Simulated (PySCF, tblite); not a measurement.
# C₅H₁₂Si: changes of charge

Wanted: changes of charge for C₅H₁₂Si (`C[Si]1(C)CCC1`).

Computed with tblite 0.8.0 and PySCF 2.14.0 and routines of our own; the level stands in each step. Atoms count from 0.

### Step 1. The system as given

18 atoms, charge 0, multiplicity 1; geometry from: start built from the parent or by distance geometry.

### Step 2. Geometry optimisation with GFN2-xTB

Job settings and geometry (Å):

```
{"job": {"kind": "relax", "xc": "GFN2-xTB", "basis": "xTB"}, "charge": 0, "multiplicity": 1}
C     -1.090200    -1.160800    -1.555400
Si    -0.459400    -0.151900    -0.177000
C     -1.544100     0.257400     1.240900
C      0.754400     1.199300    -0.566900
C      1.518100     0.756200     0.716100
C      1.268900    -0.665500     0.268900
H     -1.974600    -0.713100    -2.081500
H     -0.266400    -1.382300    -2.255400
H     -1.442400    -2.155100    -1.166200
H     -2.401100     0.957400     0.960400
H     -1.961100    -0.678800     1.677800
H     -1.019900     0.800900     2.048100
H      1.388300     1.046600    -1.410700
H      0.351300     2.198200    -0.522100
H      2.598800     1.020600     0.682000
H      1.049100     1.076200     1.675300
H      1.883800    -0.948300    -0.614300
H      1.328800    -1.444300     1.056500
```

Started as:

```bash
$ OMP_NUM_THREADS=1 python redox_run.py task.json out
```

This one command runs all jobs of the session in turn.

What it wrote:

```text
step      E/eV     max force
  0    -502.44547    3.426
  1    -502.88158    1.432
  2    -503.03477    1.094
  3    -503.16398    0.829
  4    -503.24829    0.471
  5    -503.29197    0.494
  6    -503.32616    0.483
  7    -503.36354    0.482
  8    -503.39793    0.426
  9    -503.42171    0.413
 10    -503.43734    0.393
 11    -503.45318    0.286
 12    -503.47158    0.423
 13    -503.48902    0.392
 14    -503.50321    0.324
 15    -503.51562    0.264
 16    -503.52989    0.358
 17    -503.54912    0.528
 18    -503.57190    0.487
 19    -503.59262    0.441
 20    -503.60637    0.260
 21    -503.61438    0.246
 22    -503.61975    0.236
 23    -503.62322    0.133
 24    -503.62513    0.094
 25    -503.62617    0.068
 26    -503.62693    0.065
 27    -503.62788    0.092
 28    -503.62944    0.164
 29    -503.63169    0.203
 30    -503.63422    0.180
 31    -503.63630    0.109
 32    -503.63807    0.115
 33    -503.64014    0.147
 34    -503.64359    0.232
 35    -503.64768    0.243
 36    -503.65190    0.157
 37    -503.65480    0.132
 38    -503.65680    0.107
 39    -503.65812    0.126
 40    -503.65903    0.091
 41    -503.65954    0.052
 42    -503.65980    0.045
 43    -503.66009    0.040
 44    -503.66031    0.045
 45    -503.66049    0.033
 46    -503.66062    0.022
 47    -503.66075    0.031
 48    -503.66089    0.033
 49    -503.66104    0.040
 50    -503.66120    0.035
 51    -503.66139    0.033
 52    -503.66162    0.039
 53    -503.66191    0.038
 54    -503.66220    0.048
 55    -503.66245    0.037
 56    -503.66269    0.038
 57    -503.66296    0.042
 58    -503.66326    0.047
 59    -503.66355    0.051
 60    -503.66379    0.035
 61    -503.66390    0.075
 62    -503.66412    0.049
 63    -503.66427    0.024
 64    -503.66438    0.012
 65    -503.66441    0.012
 66    -503.66444    0.011
 67    -503.66446    0.009
```

Step by step: (not every step is listed)

```
step  energy from step 0 (eV)  largest force (eV/Å)
   0                   0.0000                3.4263
   1                  -0.4361                1.4318
   2                  -0.5893                1.0944
   3                  -0.7185                0.8295
   4                  -0.8028                0.4713
   5                  -0.8465                0.4944
   6                  -0.8807                0.4828
   7                  -0.9181                0.4824
   8                  -0.9525                0.4259
  13                  -1.0435                0.3918
  18                  -1.1264                0.4871
  23                  -1.1778                0.1327
  28                  -1.1840                0.1641
  33                  -1.1947                0.1469
  38                  -1.2113                0.1070
  43                  -1.2146                0.0400
  48                  -1.2154                0.0333
  53                  -1.2164                0.0378
  58                  -1.2178                0.0471
  62                  -1.2187                0.0488
  63                  -1.2188                0.0244
  64                  -1.2189                0.0121
  65                  -1.2189                0.0115
  66                  -1.2190                0.0106
  67                  -1.2190                0.0091
```

Close pairs (by a distance rule), those that changed most:

```
  bond  before (Å)  after (Å)  change (Å)
C0–Si1       1.821      1.902      +0.082
Si1–C2       1.832      1.904      +0.072
Si1–C5       1.857      1.919      +0.061
Si1–C3       1.858      1.919      +0.061
 C2–H9       1.142      1.085      -0.056
 C0–H8       1.124      1.085      -0.039
 C0–H6       1.122      1.085      -0.037
 C4–C5       1.511      1.542      +0.031
```

The final coordinates are the input of the step that follows.

### Step 3. Infrared spectrum with GFN2-xTB

Job settings and geometry (Å):

```
{"job": {"kind": "ir", "xc": "GFN2-xTB", "basis": "xTB"}, "charge": 0, "multiplicity": 1}
C     -1.075212    -1.114470    -1.611080
Si    -0.415604    -0.166537    -0.099264
C     -1.791943     0.088212     1.190824
C      0.706694     1.351661    -0.440906
C      1.850882     0.723108     0.380358
C      1.283871    -0.690998     0.620577
H     -1.886722    -0.569128    -2.082520
H     -0.300966    -1.268143    -2.355586
H     -1.458064    -2.088234    -1.322763
H     -2.617125     0.659452     0.777277
H     -2.189068    -0.864685     1.526709
H     -1.422641     0.619518     2.061972
H      0.980611     1.485319    -1.485194
H      0.388305     2.320840    -0.065469
H      2.803341     0.716499    -0.147645
H      1.992422     1.252938     1.320918
H      1.814787    -1.446037     0.045303
H      1.318911    -0.996679     1.663177
```

What it wrote:

```text
mode    cm-1     km/mol
  1      49.5      0.03
  2      99.3      0.00
  3     110.2      0.00
  4     141.4      0.02
  5     166.5      2.37
  6     177.2      4.94
  7     188.7      7.31
  8     469.2     12.95
  9     663.8      1.99
 10     666.8     11.76
 11     678.0     25.07
 12     711.6     14.99
 13     761.4     26.08
 14     783.4      0.02
 15     791.7      4.62
 16     816.8     69.86
 17     838.5    184.97
 18     871.1    194.97
 19     888.8    148.01
 20     990.8      7.79
 21    1006.5      0.01
 22    1055.0      1.85
 23    1173.0      0.60
 24    1189.4      6.79
 25    1211.5      8.14
 26    1224.0      0.08
 27    1288.5      3.96
 28    1365.7     16.29
 29    1369.5      7.35
 30    1474.9      0.16
 31    1477.6      2.36
 32    1479.9      0.35
 33    1481.9      0.10
 34    1485.5      0.10
 35    1486.2      0.29
 36    1502.9      0.01
 37    2981.7      7.77
 38    3002.3      0.87
 39    3002.6     47.27
 40    3012.4    132.25
 41    3015.4     60.29
 42    3020.5     26.49
 43    3042.9      7.13
 44    3043.3      0.25
 45    3046.0     14.08
 46    3046.7     69.49
 47    3050.1     55.06
 48    3051.4     33.54
ZPE 409.434  H(298)-E 435.677  G(298)-E 322.402 kJ/mol  S 379.92 J/(mol K)
```

Which atoms move in the most intense modes:

```
cm⁻¹  km/mol                                atoms
 817    69.9                     H7 26 %, C0 10 %
 838   185.0  H8 16 %, H6 16 %, H9 16 %, H10 15 %
 871   195.0                   Si1 27 %, H11 14 %
 889   148.0         Si1 18 %, H16 11 %, H12 11 %
3012   132.2         H12 32 %, H16 27 %, H15 14 %
3015    60.3         H13 37 %, H17 25 %, H16 23 %
3047    69.5           H8 54 %, H6 11 %, H10 10 %
3050    55.1           H11 27 %, H7 21 %, H8 16 %
```

### Step 4. Optimising the geometry at PBE0-D3(BJ)/def2-SVP

The job, as its differences from that of step 3:

```diff
@@ -1,2 +1,2 @@
-{"job": {"kind": "ir", "xc": "GFN2-xTB", "basis": "xTB"}, "charge": 0, "multiplicity": 1}
+{"job": {"xc": "PBE0", "basis": "def2-SVP", "d3": "d3bj", "grid": 1, "kind": "geom"}, "charge": 0, "multiplicity": 1}
 C     -1.075212    -1.114470    -1.611080
```

What it wrote:

```text
step   0  E = -486.66918054  max force = 0.014454
step   1  E = -486.67331672  max force = 0.002227
step   2  E = -486.67361803  max force = 0.001580
step   3  E = -486.67401147  max force = 0.003704
step   4  E = -486.67421007  max force = 0.001166
step   5  E = -486.67427177  max force = 0.000477
step   6  E = -486.67427312  max force = 0.000151
optimisation converged
```

It took 62 s on 1 thread of Arm Neoverse V2, shared host; peak memory 0.61 GiB.

The steps of the relaxation:

```
step  energy from step 0 (eV)  largest force component (eV/Å)
   0                   0.0000                          0.7433
   1                  -0.1126                          0.1145
   2                  -0.1208                          0.0812
   3                  -0.1315                          0.1905
   4                  -0.1369                          0.0600
   5                  -0.1385                          0.0245
   6                  -0.1386                          0.0078
```

Distances of close pairs at the start and the end, largest changes first:

```
  bond  before (Å)  after (Å)  change (Å)
C0–Si1       1.902      1.878      -0.024
Si1–C2       1.904      1.880      -0.024
Si1–C5       1.919      1.899      -0.019
Si1–C3       1.919      1.900      -0.019
 C0–H8       1.085      1.102      +0.017
 C0–H6       1.085      1.102      +0.017
 C2–H9       1.085      1.102      +0.016
C2–H10       1.086      1.102      +0.016
```

The end geometry stands in the next job.

```
                         at the end point                value
  point group (found at 0.08 Å tolerance)                   Cs
rotational constants (GHz, main isotopes)  3.746, 2.281, 1.987
                        dipole moment (D)                 0.57
```

### Step 5. Harmonic vibrations (C5H12Si): PBE0-D3(BJ)/def2-SVP

Job settings and geometry (Å):

```
{"job": {"xc": "PBE0", "basis": "def2-SVP", "d3": "d3bj", "grid": 2, "kind": "hessian"}, "charge": 0, "multiplicity": 1}
C     -1.348212    -1.116392    -1.418785
Si    -0.394374    -0.170785    -0.105709
C     -1.506512     0.226090     1.356993
C      0.704914     1.287878    -0.629008
C      1.787347     0.699201     0.315858
C      1.328736    -0.781364     0.410000
H     -2.197299    -0.520719    -1.791187
H     -0.705424    -1.366656    -2.276528
H     -1.753269    -2.056121    -1.009898
H     -2.362195     0.847552     1.047779
H     -1.906129    -0.694051     1.812693
H     -0.952098     0.775484     2.133174
H      1.009087     1.195523    -1.684956
H      0.416037     2.333338    -0.447076
H      2.826677     0.840042    -0.026686
H      1.716330     1.175746     1.307580
H      1.789251    -1.390034    -0.385859
H      1.505352    -1.285800     1.371210
```

What it wrote:

```text
coarse grid: 14496 points
cycle   1  E = -486.5373421820  dE =  3.029e-01  |g| = 5.062e-01  |ddm| = 4.058e+00
cycle   2  E = -486.5214155088  dE =  1.593e-02  |g| = 5.656e-01  |ddm| = 1.148e+00
cycle   3  E = -486.6080428941  dE = -8.663e-02  |g| = 3.842e-02  |ddm| = 6.074e-01
cycle   4  E = -486.6083066387  dE = -2.637e-04  |g| = 2.126e-02  |ddm| = 6.196e-02
cycle   5  E = -486.6084263639  dE = -1.197e-04  |g| = 3.275e-03  |ddm| = 2.529e-02
cycle   6  E = -486.6084292497  dE = -2.886e-06  |g| = 7.113e-04  |ddm| = 4.933e-03
final grid: 132432 points
cycle   7  E = -486.6742639990  dE = -2.403e-05  |g| = 8.195e-03  |ddm| = 3.138e-02
cycle   8  E = -486.6742582392  dE =  5.760e-06  |g| = 9.490e-03  |ddm| = 1.738e-02
cycle   9  E = -486.6742821289  dE = -2.389e-05  |g| = 4.540e-04  |ddm| = 9.536e-03
cycle  10  E = -486.6742821789  dE = -5.009e-08  |g| = 1.354e-04  |ddm| = 6.178e-04
cycle  11  E = -486.6742821838  dE = -4.885e-09  |g| = 2.479e-05  |ddm| = 1.743e-04
cycle  12  E = -486.6742821840  dE = -1.595e-10  |g| = 7.097e-06  |ddm| = 4.355e-05
cycle  13  E = -486.6742821840  dE = -1.330e-11  |g| = 1.076e-06  |ddm| = 1.002e-05
converged SCF energy = -486.6742821840

mode    cm-1
  1     114.8
  2     146.3
  3     166.6
  4     175.1
  5     199.0
  6     223.8
  7     236.4
  8     448.6
  9     608.0
 10     609.5
 11     652.4
 12     684.2
 13     714.0
 14     733.8
 15     753.5
 16     824.4
 17     825.3
 18     856.8
 19     899.8
 20     940.4
 21     966.1
 22     986.4
 23    1076.8
 24    1155.2
 25    1208.9
 26    1240.2
 27    1257.6
 28    1262.6
 29    1287.6
 30    1408.7
 31    1420.8
 32    1422.9
 33    1428.8
 34    1430.6
 35    1436.6
 36    1467.1
 37    3051.4
 38    3052.3
 39    3054.3
 40    3077.0
 41    3078.8
 42    3110.3
 43    3151.6
 44    3152.0
 45    3152.0
 46    3153.7
 47    3160.7
 48    3162.4
ZPE 410.476  H(298)-E 435.730  G(298)-E 325.831 kJ/mol  S 368.61 J/(mol K)
```

Run time: 11 min. Hardware: 1 thread of Arm Neoverse V2, shared host; peak memory 2.1 GiB.

Zero-point energy 410.48 kJ/mol (xTB gave 409.43).

### Step 6. Single point (C5H12Si): wB97X-D3(BJ)/ma-def2-TZVP

Geometry: PBE0-D3(BJ)/def2-SVP.

The job, as its differences from that of step 5:

```diff
@@ -1,2 +1,2 @@
-{"job": {"xc": "PBE0", "basis": "def2-SVP", "d3": "d3bj", "grid": 2, "kind": "hessian"}, "charge": 0, "multiplicity": 1}
+{"job": {"kind": "sp", "xc": "wB97X", "basis": "ma-def2-TZVP", "d3": "d3bj", "grid": 2}, "charge": 0, "multiplicity": 1}
 C     -1.348212    -1.116392    -1.418785
```

What it wrote:

```text
coarse grid: 14496 points
cycle   1  E = -487.4803104812  dE =  6.139e-01  |g| = 3.323e-01  |ddm| = 2.920e+00
cycle   2  E = -487.5025092651  dE = -2.220e-02  |g| = 1.940e-01  |ddm| = 6.177e-01
cycle   3  E = -487.5110334473  dE = -8.524e-03  |g| = 3.474e-02  |ddm| = 1.655e-01
cycle   4  E = -487.5114145960  dE = -3.811e-04  |g| = 9.709e-03  |ddm| = 7.077e-02
cycle   5  E = -487.5114370150  dE = -2.242e-05  |g| = 2.380e-03  |ddm| = 1.347e-02
cycle   6  E = -487.5114388612  dE = -1.846e-06  |g| = 5.208e-04  |ddm| = 5.529e-03
final grid: 132432 points
cycle   7  E = -487.4951150970  dE = -5.100e-05  |g| = 3.168e-03  |ddm| = 7.399e-02
cycle   8  E = -487.4951166230  dE = -1.526e-06  |g| = 1.981e-03  |ddm| = 7.556e-03
cycle   9  E = -487.4951175010  dE = -8.779e-07  |g| = 2.434e-04  |ddm| = 1.758e-03
cycle  10  E = -487.4951175221  dE = -2.112e-08  |g| = 8.511e-05  |ddm| = 6.338e-04
cycle  11  E = -487.4951175241  dE = -1.977e-09  |g| = 2.642e-05  |ddm| = 1.545e-04
converged SCF energy = -487.4951175241
```

Wall time 25 s (1 thread of Arm Neoverse V2, shared host); peak memory 1.2 GiB.

### Step 7. Single point (C5H12Si+ (doublet)): wB97X-D3(BJ)/ma-def2-TZVP

Geometry: PBE0-D3(BJ)/def2-SVP, that of another charge or spin state.

The job, as its differences from that of step 6:

```diff
@@ -1,2 +1,2 @@
-{"job": {"kind": "sp", "xc": "wB97X", "basis": "ma-def2-TZVP", "d3": "d3bj", "grid": 2}, "charge": 0, "multiplicity": 1}
+{"job": {"kind": "sp", "xc": "wB97X", "basis": "ma-def2-TZVP", "d3": "d3bj", "grid": 2}, "charge": 1, "multiplicity": 2}
 C     -1.348212    -1.116392    -1.418785
```

What it wrote:

```text
final grid: 132432 points
cycle   1  E = -487.1464208527  dE = -1.508e-09  |g| = 1.512e-05  |ddm| = 4.778e-05
converged SCF energy = -487.1464208527
```

It took 2.1 min on 1 thread of Arm Neoverse V2, shared host; peak memory 1.6 GiB.

### Step 8. Optimising the geometry with GFN2-xTB

This step treats C5H12Si+ (doublet).

Job settings and geometry (Å):

```
{"job": {"kind": "relax", "xc": "GFN2-xTB", "basis": "xTB"}, "charge": 1, "multiplicity": 2}
C     -1.332000    -1.122500    -1.424100
Si    -0.405100    -0.162100    -0.128700
C     -1.489100     0.218500     1.360200
C      0.702400     1.302500    -0.649600
C      1.784100     0.695400     0.327200
C      1.317700    -0.783100     0.401200
H     -2.196900    -0.514900    -1.802200
H     -0.694000    -1.357600    -2.271500
H     -1.744300    -2.063000    -1.011100
H     -2.371600     0.844900     1.053100
H     -1.913000    -0.698000     1.805800
H     -0.960600     0.768800     2.133000
H      0.997900     1.197900    -1.668400
H      0.423500     2.331400    -0.456000
H      2.819200     0.857000    -0.026200
H      1.710000     1.177700     1.328600
H      1.790500    -1.383900    -0.382900
H      1.501800    -1.297200     1.367700
```

What it wrote:

```text
step      E/eV     max force
  0    -490.57533    1.883
  1    -490.73996    0.865
  2    -490.78645    0.534
  3    -490.80224    0.326
  4    -490.82576    0.590
  5    -490.85270    0.637
  6    -490.87118    0.667
  7    -490.89087    0.411
  8    -490.90615    0.376
  9    -490.92155    0.416
 10    -490.94240    0.407
 11    -490.96243    0.426
 12    -490.98593    0.391
 13    -491.00816    0.452
 14    -491.02903    0.368
 15    -491.04308    0.272
 16    -491.05101    0.231
 17    -491.05564    0.182
 18    -491.05931    0.160
 19    -491.06310    0.141
 20    -491.06676    0.158
 21    -491.06995    0.159
 22    -491.07271    0.159
 23    -491.07533    0.133
 24    -491.07789    0.145
 25    -491.08034    0.105
 26    -491.08273    0.122
 27    -491.08528    0.127
 28    -491.08803    0.170
 29    -491.09051    0.135
 30    -491.09233    0.090
 31    -491.09354    0.093
 32    -491.09444    0.116
 33    -491.09547    0.122
 34    -491.09673    0.084
 35    -491.09801    0.079
 36    -491.09943    0.093
 37    -491.10108    0.141
 38    -491.10306    0.132
 39    -491.10547    0.131
 40    -491.10789    0.135
 41    -491.11023    0.145
 42    -491.11228    0.157
 43    -491.11539    0.179
 44    -491.11891    0.187
 45    -491.12269    0.156
 46    -491.12579    0.116
 47    -491.12858    0.107
 48    -491.13095    0.113
 49    -491.13277    0.147
 50    -491.13420    0.109
 51    -491.13577    0.094
 52    -491.13820    0.071
 53    -491.13888    0.060
 54    -491.13976    0.056
 55    -491.14022    0.057
 56    -491.14090    0.050
 57    -491.14141    0.054
 58    -491.14184    0.047
 59    -491.14218    0.042
 60    -491.14252    0.041
 61    -491.14282    0.050
 62    -491.14303    0.030
 63    -491.14319    0.042
 64    -491.14338    0.038
 65    -491.14373    0.051
 66    -491.14413    0.060
 67    -491.14468    0.057
 68    -491.14508    0.041
 69    -491.14541    0.044
 70    -491.14571    0.042
 71    -491.14603    0.036
 72    -491.14639    0.032
 73    -491.14671    0.034
 74    -491.14693    0.029
 75    -491.14705    0.023
 76    -491.14715    0.023
 77    -491.14727    0.020
 78    -491.14736    0.015
 79    -491.14740    0.018
 80    -491.14743    0.017
 81    -491.14746    0.015
 82    -491.14752    0.017
 83    -491.14759    0.023
 84    -491.14767    0.022
 85    -491.14775    0.024
 86    -491.14786    0.027
 87    -491.14800    0.029
 88    -491.14812    0.025
 89    -491.14820    0.016
 90    -491.14824    0.014
 91    -491.14827    0.016
 92    -491.14832    0.015
 93    -491.14835    0.012
 94    -491.14837    0.009
```

Step by step: (not every step is listed)

```
step  energy from step 0 (eV)  largest force (eV/Å)
   0                   0.0000                1.8830
   1                  -0.1646                0.8647
   2                  -0.2111                0.5337
   3                  -0.2269                0.3264
   4                  -0.2504                0.5897
   5                  -0.2774                0.6368
   6                  -0.2958                0.6673
   7                  -0.3155                0.4106
   8                  -0.3308                0.3764
  16                  -0.4757                0.2306
  24                  -0.5026                0.1446
  32                  -0.5191                0.1155
  40                  -0.5326                0.1349
  48                  -0.5556                0.1128
  56                  -0.5656                0.0503
  64                  -0.5680                0.0379
  72                  -0.5711                0.0315
  80                  -0.5721                0.0173
  88                  -0.5728                0.0253
  89                  -0.5729                0.0163
  90                  -0.5729                0.0140
  91                  -0.5729                0.0161
  92                  -0.5730                0.0150
  93                  -0.5730                0.0117
  94                  -0.5730                0.0093
```

Distances of close pairs at the start and the end, largest changes first:

```
  bond  before (Å)  after (Å)  change (Å)
Si1–C5       1.906      2.007      +0.101
Si1–C3       1.909      2.006      +0.097
 C3–C4       1.579      1.518      -0.061
 C2–H9       1.125      1.088      -0.037
 C0–H6       1.123      1.088      -0.034
 C4–C5       1.552      1.518      -0.034
C4–H15       1.114      1.086      -0.028
C0–Si1       1.860      1.887      +0.027
```

The next job starts from the end point, and lists it.

(Part 1 of 2 ends here.)
